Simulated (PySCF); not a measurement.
# C₂H₇OPSi: core binding energies at several levels of theory

Aim: compute the core binding energies of C₂H₇OPSi (`C=C[Si@@H](O)P`) at several levels, and see how far they spread and what each costs.

Computed with PySCF 2.14.0, with density-fitted response routines of our own, on a single molecule in the gas phase. Atoms count from 0, in the outputs and in this text.

## 1. The starting structure

12 atoms, charge 0, multiplicity 1; geometry from: GFN2-xTB. The atoms were then displaced at random by about 0.01 Å, so the start is not that level's minimum.

Bonds of the start (Å): C0–C1 1.31, C1–Si2 1.87, Si2–O3 1.63, Si2–P4 2.27, C0–H5 1.06, C0–H6 1.10, C1–H7 1.09, Si2–H8 1.49, O3–H9 0.97, P4–H10 1.38, P4–H11 1.38.

## 2. Relaxing the molecule at PBE0-D3(BJ)/def2-SVP

What the job is given:

```
{"job": {"xc": "PBE0", "basis": "def2-SVP", "d3": "d3bj", "grid": 1, "shake": 0.01, "kind": "geom"}, "charge": 0, "multiplicity": 1}
C     -2.130210     0.147280     0.478180
C     -1.085850     0.541900    -0.211110
Si     0.676640     0.168330     0.299900
O      0.825890    -0.894310     1.530210
P      1.698480    -0.702270    -1.525690
H     -2.066260    -0.367720     1.397480
H     -3.147720     0.391170     0.152280
H     -1.207540     1.100680    -1.137080
H      1.352550     1.330570     0.935770
H      0.554490    -1.817080     1.435340
H      2.975340    -0.383260    -1.101730
H      1.593880     0.456440    -2.262580
```

On the command line:

```sh
$ OMP_NUM_THREADS=1 python probes_run.py task.json out
```

One launch serves the whole session: the jobs run in the order shown.

Log:

```text
step   0  E = -785.77136865  max force = 0.033945
step   1  E = -785.77757670  max force = 0.015176
step   2  E = -785.77841509  max force = 0.003524
step   3  E = -785.77858462  max force = 0.004029
step   4  E = -785.77868082  max force = 0.001098
step   5  E = -785.77877954  max force = 0.001736
step   6  E = -785.77882372  max force = 0.001463
step   7  E = -785.77885190  max force = 0.000453
step   8  E = -785.77885785  max force = 0.000329
optimisation converged
```

It took 42 s on 1 thread of Arm Neoverse V1, shared host; peak memory 0.46 GiB.

Step by step:

```csv
step,energy from step 0 (eV),largest force component (eV/Å)
0,0.0000,1.7455
1,-0.1689,0.7804
2,-0.1917,0.1812
3,-0.1964,0.2072
4,-0.1990,0.0565
5,-0.2017,0.0893
6,-0.2029,0.0752
7,-0.2036,0.0233
8,-0.2038,0.0169
```

Distances of close pairs at the start and the end, largest changes first:

```csv
bond,before (Å),after (Å),change (Å)
P4–H11,1.377,1.430,+0.052
P4–H10,1.383,1.428,+0.046
C0–H5,1.056,1.096,+0.040
Si2–O3,1.633,1.670,+0.037
C0–C1,1.312,1.338,+0.026
C1–H7,1.088,1.098,+0.010
C1–Si2,1.873,1.866,-0.006
O3–H9,0.967,0.962,-0.004
```

The final coordinates are the input of the step that follows.

```csv
at the end point,value
point group (found at 0.08 Å tolerance),C1
"rotational constants (GHz, main isotopes)","4.519, 1.927, 1.540"
dipole moment (D),1.02
```

## 3. Core-electron binding energies: SCAN, X2C

What the job is given:

```
{"job": {"kind": "xps"}, "charge": 0, "multiplicity": 1}
C     -2.107203     0.037540     0.448331
C     -1.065463     0.578013    -0.194686
Si     0.690915     0.220862     0.325514
O      0.715432    -0.852488     1.604031
P      1.741371    -0.700832    -1.462483
H     -1.962574    -0.617062     1.315505
H     -3.144286     0.227364     0.150058
H     -1.259902     1.235305    -1.052997
H      1.372053     1.448662     0.822234
H      0.491541    -1.763987     1.392138
H      3.047406    -0.283012    -1.062742
H      1.516647     0.449804    -2.280483
```

Method: delta-SCF UKS SCAN, pcX-2 on the ionised atom, pcseg-1 elsewhere, spin-free X2C.

Log:

```text
ground state, core basis on atom 0 (C), 144 functions
  cycle   1  E = -787.66567518  |g| = 7.46e-01
  cycle   2  E = -787.41633003  |g| = 1.33e+00
  cycle   3  E = -787.77786176  |g| = 1.70e-01
  cycle   4  E = -787.78466705  |g| = 5.50e-02
  cycle   5  E = -787.78527861  |g| = 3.08e-02
  cycle   6  E = -787.78551734  |g| = 9.04e-03
  cycle   7  E = -787.78554022  |g| = 1.80e-03
  cycle   8  E = -787.78553910  |g| = 4.93e-04
  E(ground) = -787.84673488 Eh
hole in C 1s of atom 0
  cycle   1  E = -776.52388883  |g| = 1.50e+00
  cycle   2  E = -774.67265231  |g| = 2.10e+00
  cycle   3  E = -776.81427281  |g| = 6.45e-01
  cycle   4  E = -777.02260442  |g| = 4.04e-01
  cycle   5  E = -777.09487917  |g| = 1.71e-01
  cycle   6  E = -777.10835234  |g| = 4.30e-02
  cycle   7  E = -777.10929745  |g| = 1.88e-02
  cycle   8  E = -777.10946413  |g| = 8.16e-03
  cycle   9  E = -777.10950805  |g| = 3.25e-03
  cycle  10  E = -777.10952360  |g| = 1.70e-03
  cycle  11  E = -777.10953045  |g| = 9.31e-04
  cycle  12  E = -777.10953154  |g| = 4.65e-04
  E(ion) = -777.16992165 Eh   <S^2> = 0.7963   hole on atom = 1.000   binding energy = 290.531 eV
ground state, core basis on atom 1 (C), 144 functions
  cycle   1  E = -787.78601131  |g| = 6.28e-02
  cycle   2  E = -787.78507673  |g| = 6.61e-02
  cycle   3  E = -787.78584347  |g| = 3.88e-02
  cycle   4  E = -787.78626207  |g| = 5.40e-03
  cycle   5  E = -787.78626981  |g| = 1.13e-03
  cycle   6  E = -787.78627069  |g| = 3.65e-04
  E(ground) = -787.84770760 Eh
hole in C 1s of atom 1
  cycle   1  E = -776.53771614  |g| = 1.51e+00
  cycle   2  E = -774.31284965  |g| = 2.18e+00
  cycle   3  E = -776.77559238  |g| = 6.91e-01
  cycle   4  E = -777.05244272  |g| = 3.78e-01
  cycle   5  E = -777.10512156  |g| = 1.88e-01
  cycle   6  E = -777.12160155  |g| = 4.28e-02
  cycle   7  E = -777.12277388  |g| = 1.49e-02
  cycle   8  E = -777.12292928  |g| = 8.32e-03
  cycle   9  E = -777.12297337  |g| = 4.68e-03
  cycle  10  E = -777.12300493  |g| = 2.46e-03
  cycle  11  E = -777.12302353  |g| = 1.71e-03
  cycle  12  E = -777.12303350  |g| = 9.60e-04
  cycle  13  E = -777.12303571  |g| = 4.25e-04
  E(ion) = -777.18340662 Eh   <S^2> = 0.8059   hole on atom = 1.000   binding energy = 290.190 eV
ground state, core basis on atom 2 (Si), 155 functions
  cycle   1  E = -787.88643074  |g| = 2.89e-01
  cycle   2  E = -787.88608638  |g| = 5.99e-02
  cycle   3  E = -787.88439106  |g| = 9.27e-02
  cycle   4  E = -787.88670148  |g| = 2.02e-02
  cycle   5  E = -787.88680109  |g| = 2.86e-03
  cycle   6  E = -787.88680420  |g| = 5.13e-04
  cycle   7  E = -787.88680338  |g| = 1.93e-04
  E(ground) = -787.90654649 Eh
hole in Si 1s of atom 2
  cycle   1  E = -718.93669956  |g| = 4.35e+00
  cycle   2  E = -718.55214720  |g| = 2.36e+00
  cycle   3  E = -719.05562132  |g| = 1.18e+00
  cycle   4  E = -719.84862785  |g| = 5.16e-01
  cycle   5  E = -719.95371022  |g| = 2.90e-01
  cycle   6  E = -720.00028223  |g| = 5.56e-02
  cycle   7  E = -720.00198954  |g| = 2.15e-02
  cycle   8  E = -720.00225497  |g| = 1.06e-02
  cycle   9  E = -720.00229435  |g| = 3.94e-03
  cycle  10  E = -720.00230468  |g| = 1.08e-03
  cycle  11  E = -720.00230531  |g| = 3.50e-04
  E(ion) = -720.02998008 Eh   <S^2> = 0.7524   hole on atom = 1.000   binding energy = 1847.015 eV
hole in Si 2p of atom 2
  cycle   1  E = -783.59859251  |g| = 1.25e+00
  cycle   2  E = -783.10473865  |g| = 1.38e+00
  cycle   3  E = -783.77574121  |g| = 4.88e-01
  cycle   4  E = -783.90745704  |g| = 2.07e-01
  cycle   5  E = -783.92408779  |g| = 1.03e-01
  cycle   6  E = -783.93052118  |g| = 1.72e-02
  cycle   7  E = -783.93069990  |g| = 6.14e-03
  cycle   8  E = -783.93071826  |g| = 3.31e-03
  cycle   9  E = -783.93072202  |g| = 1.26e-03
  cycle  10  E = -783.93072317  |g| = 3.19e-04
  E(ion) = -783.96102301 Eh   <S^2> = 0.7517   hole on atom = 1.003   binding energy = 107.363 eV
  2p3/2 = 107.121 eV   2p1/2 = 107.745 eV
ground state, core basis on atom 3 (O), 144 functions
  cycle   1  E = -787.81627235  |g| = 9.97e-02
  cycle   2  E = -787.81561675  |g| = 7.29e-02
  cycle   3  E = -787.81601815  |g| = 5.86e-02
  cycle   4  E = -787.81661652  |g| = 6.57e-03
  cycle   5  E = -787.81663066  |g| = 2.04e-03
  cycle   6  E = -787.81663126  |g| = 5.34e-04
  cycle   7  E = -787.81663134  |g| = 6.75e-05
  E(ground) = -787.87540722 Eh
hole in O 1s of atom 3
  cycle   1  E = -767.20776277  |g| = 2.22e+00
  cycle   2  E = -765.31774380  |g| = 2.52e+00
  cycle   3  E = -767.75547059  |g| = 6.76e-01
  cycle   4  E = -767.95502306  |g| = 3.18e-01
  cycle   5  E = -768.00468267  |g| = 1.93e-01
  cycle   6  E = -768.02277916  |g| = 7.58e-02
  cycle   7  E = -768.02627597  |g| = 1.55e-02
  cycle   8  E = -768.02644877  |g| = 3.08e-03
  cycle   9  E = -768.02645390  |g| = 1.53e-03
  cycle  10  E = -768.02645522  |g| = 4.98e-04
  E(ion) = -768.08530069 Eh   <S^2> = 0.7616   hole on atom = 1.000   binding energy = 538.516 eV
ground state, core basis on atom 4 (P), 155 functions
  cycle   1  E = -787.89630608  |g| = 3.46e-01
  cycle   2  E = -787.89442695  |g| = 1.22e-01
  cycle   3  E = -787.89128611  |g| = 1.77e-01
  cycle   4  E = -787.89733513  |g| = 1.54e-02
  cycle   5  E = -787.89740308  |g| = 4.44e-03
  cycle   6  E = -787.89740993  |g| = 2.34e-03
  cycle   7  E = -787.89741087  |g| = 1.38e-04
  E(ground) = -787.92869658 Eh
hole in P 1s of atom 4
  cycle   1  E = -707.74297467  |g| = 4.72e+00
  cycle   2  E = -706.12635948  |g| = 2.54e+00
  cycle   3  E = -699.82629977  |g| = 2.79e+00
  cycle   4  E = -708.84323441  |g| = 3.24e-01
  cycle   5  E = -708.85278361  |g| = 2.77e-01
  cycle   6  E = -708.89434765  |g| = 7.37e-02
  cycle   7  E = -708.89601744  |g| = 4.43e-02
  cycle   8  E = -708.89706795  |g| = 1.13e-02
  cycle   9  E = -708.89712241  |g| = 5.44e-03
  cycle  10  E = -708.89713577  |g| = 8.92e-04
  cycle  11  E = -708.89713545  |g| = 4.27e-04
  E(ion) = -708.92852626 Eh   <S^2> = 0.7519   hole on atom = 1.000   binding energy = 2149.704 eV
hole in P 2p of atom 4
  cycle   1  E = -782.48001443  |g| = 1.38e+00
  cycle   2  E = -780.75415496  |g| = 1.71e+00
  cycle   3  E = -781.55412264  |g| = 1.33e+00
  cycle   4  E = -782.83727016  |g| = 2.27e-01
  cycle   5  E = -782.86477373  |g| = 1.34e-01
  cycle   6  E = -782.87031103  |g| = 8.92e-02
  cycle   7  E = -782.87405759  |g| = 1.91e-02
  cycle   8  E = -782.87419224  |g| = 1.25e-02
  cycle   9  E = -782.87426989  |g| = 2.35e-03
  cycle  10  E = -782.87427487  |g| = 9.47e-04
  cycle  11  E = -782.87427528  |g| = 3.55e-04
  E(ion) = -782.91579713 Eh   <S^2> = 0.7536   hole on atom = 1.002   binding energy = 136.408 eV
  2p3/2 = 136.174 eV   2p1/2 = 137.065 eV
```

Run time: 41 s. Hardware: 1 thread of Arm Neoverse V1, shared host; peak memory 0.58 GiB.

The holes in one table. −ε is the ground-state orbital energy:

```csv
hole,stands for,environment,ΔSCF (eV; 2p as the shell's mean),−ε (eV),⟨S²⟩
C1s on C0,C0,terminal =CH2 carbon,290.53,274.1,0.796
C1s on C1,C1,alkene CH,290.19,273.7,0.806
Si1s on Si2,Si2,"silicon bonded to C, O, P, H",1847.02,1794.0,0.752
Si2p on Si2,Si2,"silicon bonded to C, O, P, H",107.33,96.7,0.752
O1s on O3,O3,"oxygen bonded to Si, H",538.52,516.8,0.762
P1s on P4,P4,"phosphorus bonded to Si, 2 H",2149.70,2092.6,0.752
P2p on P4,P4,"phosphorus bonded to Si, 2 H",136.47,125.6,0.754
```

With the spin-orbit splitting: Si2 2p3/2 107.12, 2p1/2 107.75 eV; P4 2p3/2 136.17, 2p1/2 137.06 eV. The table gives each 2p level as the mean over the whole 2p shell (two parts 2p3/2, one part 2p1/2), which differs a little from the single hole in the log.

## 4. X-ray photoelectron lines: B3LYP, X2C

The job, as its differences from that of step 3:

```diff
@@ -1,2 +1,2 @@
-{"job": {"kind": "xps"}, "charge": 0, "multiplicity": 1}
+{"job": {"kind": "xps", "xc": "B3LYP"}, "charge": 0, "multiplicity": 1}
 C     -2.107203     0.037540     0.448331
```

Method: delta-SCF UKS B3LYP, pcX-2 on the ionised atom, pcseg-1 elsewhere, spin-free X2C.

Log:

```text
ground state, core basis on atom 0 (C), 144 functions
  cycle   1  E = -787.78794229  |g| = 7.33e-01
  cycle   2  E = -787.59475405  |g| = 1.23e+00
  cycle   3  E = -787.89367106  |g| = 1.17e-01
  cycle   4  E = -787.89658817  |g| = 4.73e-02
  cycle   5  E = -787.89711610  |g| = 1.74e-02
  cycle   6  E = -787.89718809  |g| = 5.18e-03
  cycle   7  E = -787.89719674  |g| = 8.16e-04
  cycle   8  E = -787.89719545  |g| = 2.15e-04
  E(ground) = -787.89691478 Eh
hole in C 1s of atom 0
  cycle   1  E = -776.63936905  |g| = 1.51e+00
  cycle   2  E = -774.95275994  |g| = 2.06e+00
  cycle   3  E = -776.97316810  |g| = 5.86e-01
  cycle   4  E = -777.16271844  |g| = 3.21e-01
  cycle   5  E = -777.20686016  |g| = 1.32e-01
  cycle   6  E = -777.21469118  |g| = 2.86e-02
  cycle   7  E = -777.21509585  |g| = 1.18e-02
  cycle   8  E = -777.21516324  |g| = 4.27e-03
  cycle   9  E = -777.21518066  |g| = 1.70e-03
  cycle  10  E = -777.21518654  |g| = 7.91e-04
  cycle  11  E = -777.21518884  |g| = 4.26e-04
  E(ion) = -777.21493374 Eh   <S^2> = 0.7726   hole on atom = 1.000   binding energy = 290.672 eV
ground state, core basis on atom 1 (C), 144 functions
  cycle   1  E = -787.89753843  |g| = 4.27e-02
  cycle   2  E = -787.89741000  |g| = 2.72e-02
  cycle   3  E = -787.89743341  |g| = 2.53e-02
  cycle   4  E = -787.89759858  |g| = 2.60e-03
  cycle   5  E = -787.89760107  |g| = 1.79e-04
  E(ground) = -787.89745727 Eh
hole in C 1s of atom 1
  cycle   1  E = -776.65409717  |g| = 1.52e+00
  cycle   2  E = -774.60064410  |g| = 2.14e+00
  cycle   3  E = -776.94947169  |g| = 6.25e-01
  cycle   4  E = -777.18446646  |g| = 3.12e-01
  cycle   5  E = -777.22140118  |g| = 1.34e-01
  cycle   6  E = -777.22977408  |g| = 2.50e-02
  cycle   7  E = -777.23018353  |g| = 7.82e-03
  cycle   8  E = -777.23023875  |g| = 4.06e-03
  cycle   9  E = -777.23025585  |g| = 2.33e-03
  cycle  10  E = -777.23026840  |g| = 1.04e-03
  cycle  11  E = -777.23027273  |g| = 5.04e-04
  cycle  12  E = -777.23027415  |g| = 1.21e-04
  E(ion) = -777.23006124 Eh   <S^2> = 0.7749   hole on atom = 1.000   binding energy = 290.275 eV
ground state, core basis on atom 2 (Si), 155 functions
  cycle   1  E = -787.96989998  |g| = 1.67e-01
  cycle   2  E = -787.97000000  |g| = 4.38e-02
  cycle   3  E = -787.97010690  |g| = 2.62e-02
  cycle   4  E = -787.97024461  |g| = 4.09e-03
  cycle   5  E = -787.97025184  |g| = 4.08e-04
  E(ground) = -787.97026244 Eh
hole in Si 1s of atom 2
  cycle   1  E = -719.05879397  |g| = 4.39e+00
  cycle   2  E = -719.04377483  |g| = 2.19e+00
  cycle   3  E = -719.60072704  |g| = 9.39e-01
  cycle   4  E = -720.05034377  |g| = 4.15e-01
  cycle   5  E = -720.12515575  |g| = 1.86e-01
  cycle   6  E = -720.14292590  |g| = 2.62e-02
  cycle   7  E = -720.14332474  |g| = 6.71e-03
  cycle   8  E = -720.14335333  |g| = 1.71e-03
  cycle   9  E = -720.14335538  |g| = 7.83e-04
  cycle  10  E = -720.14335539  |g| = 2.11e-04
  E(ion) = -720.14332427 Eh   <S^2> = 0.7518   hole on atom = 1.000   binding energy = 1845.665 eV
hole in Si 2p of atom 2
  cycle   1  E = -783.69010470  |g| = 1.24e+00
  cycle   2  E = -783.45272669  |g| = 1.21e+00
  cycle   3  E = -783.94957114  |g| = 3.58e-01
  cycle   4  E = -784.01581933  |g| = 1.46e-01
  cycle   5  E = -784.02409993  |g| = 6.29e-02
  cycle   6  E = -784.02632411  |g| = 7.65e-03
  cycle   7  E = -784.02636116  |g| = 1.52e-03
  cycle   8  E = -784.02636203  |g| = 5.20e-04
  cycle   9  E = -784.02636233  |g| = 2.06e-04
  E(ion) = -784.02631126 Eh   <S^2> = 0.7523   hole on atom = 1.002   binding energy = 107.320 eV
  2p3/2 = 107.081 eV   2p1/2 = 107.701 eV
ground state, core basis on atom 3 (O), 144 functions
  cycle   1  E = -787.92671486  |g| = 6.88e-02
  cycle   2  E = -787.92655681  |g| = 4.11e-02
  cycle   3  E = -787.92666805  |g| = 3.48e-02
  cycle   4  E = -787.92687237  |g| = 3.76e-03
  cycle   5  E = -787.92687600  |g| = 6.72e-04
  cycle   6  E = -787.92687616  |g| = 2.79e-04
  E(ground) = -787.92690250 Eh
hole in O 1s of atom 3
  cycle   1  E = -767.33339872  |g| = 2.23e+00
  cycle   2  E = -766.15582106  |g| = 2.42e+00
  cycle   3  E = -768.00800870  |g| = 4.81e-01
  cycle   4  E = -768.10810490  |g| = 2.28e-01
  cycle   5  E = -768.13971746  |g| = 1.00e-01
  cycle   6  E = -768.14410247  |g| = 4.03e-02
  cycle   7  E = -768.14500502  |g| = 6.61e-03
  cycle   8  E = -768.14503700  |g| = 1.43e-03
  cycle   9  E = -768.14503785  |g| = 5.17e-04
  cycle  10  E = -768.14503740  |g| = 1.80e-04
  E(ion) = -768.14489465 Eh   <S^2> = 0.7567   hole on atom = 1.000   binding energy = 538.296 eV
ground state, core basis on atom 4 (P), 155 functions
  cycle   1  E = -787.98978226  |g| = 1.95e-01
  cycle   2  E = -787.98947400  |g| = 6.65e-02
  cycle   3  E = -787.98910122  |g| = 7.59e-02
  cycle   4  E = -787.99016578  |g| = 8.17e-03
  cycle   5  E = -787.99017410  |g| = 2.69e-03
  cycle   6  E = -787.99017511  |g| = 4.14e-04
  E(ground) = -787.98991739 Eh
hole in P 1s of atom 4
  cycle   1  E = -707.90678947  |g| = 4.76e+00
  cycle   2  E = -706.95128126  |g| = 2.46e+00
  cycle   3  E = -704.92492495  |g| = 2.00e+00
  cycle   4  E = -708.94171727  |g| = 4.03e-01
  cycle   5  E = -709.02489299  |g| = 2.31e-01
  cycle   6  E = -709.04977052  |g| = 8.70e-02
  cycle   7  E = -709.05287513  |g| = 4.02e-02
  cycle   8  E = -709.05353972  |g| = 7.41e-03
  cycle   9  E = -709.05356823  |g| = 2.43e-03
  cycle  10  E = -709.05357051  |g| = 1.25e-03
  cycle  11  E = -709.05357150  |g| = 3.03e-04
  E(ion) = -709.05324798 Eh   <S^2> = 0.7518   hole on atom = 1.000   binding energy = 2147.976 eV
hole in P 2p of atom 4
  cycle   1  E = -782.59816405  |g| = 1.37e+00
  cycle   2  E = -782.44946885  |g| = 1.19e+00
  cycle   3  E = -782.93391787  |g| = 2.86e-01
  cycle   4  E = -782.97556461  |g| = 1.31e-01
  cycle   5  E = -782.98142192  |g| = 6.04e-02
  cycle   6  E = -782.98305569  |g| = 1.39e-02
  cycle   7  E = -782.98315801  |g| = 3.01e-03
  cycle   8  E = -782.98316309  |g| = 1.46e-03
  cycle   9  E = -782.98316407  |g| = 4.58e-04
  E(ion) = -782.98283697 Eh   <S^2> = 0.7524   hole on atom = 1.002   binding energy = 136.250 eV
  2p3/2 = 136.014 eV   2p1/2 = 136.899 eV
```

Wall time 49 s (1 thread of Arm Neoverse V1, shared host); peak memory 0.64 GiB.

The holes in one table. −ε is the ground-state orbital energy:

```csv
hole,stands for,environment,ΔSCF (eV; 2p as the shell's mean),−ε (eV),⟨S²⟩
C1s on C0,C0,terminal =CH2 carbon,290.67,277.4,0.773
C1s on C1,C1,alkene CH,290.27,277.0,0.775
Si1s on Si2,Si2,"silicon bonded to C, O, P, H",1845.66,1803.5,0.752
Si2p on Si2,Si2,"silicon bonded to C, O, P, H",107.29,99.3,0.752
O1s on O3,O3,"oxygen bonded to Si, H",538.30,521.0,0.757
P1s on P4,P4,"phosphorus bonded to Si, 2 H",2147.98,2102.1,0.752
P2p on P4,P4,"phosphorus bonded to Si, 2 H",136.31,127.8,0.752
```

With the spin-orbit splitting: Si2 2p3/2 107.08, 2p1/2 107.70 eV; P4 2p3/2 136.01, 2p1/2 136.90 eV. The table gives each 2p level as the mean over the whole 2p shell (two parts 2p3/2, one part 2p1/2), which differs a little from the single hole in the log.

(Part 1 of 4 ends here.)
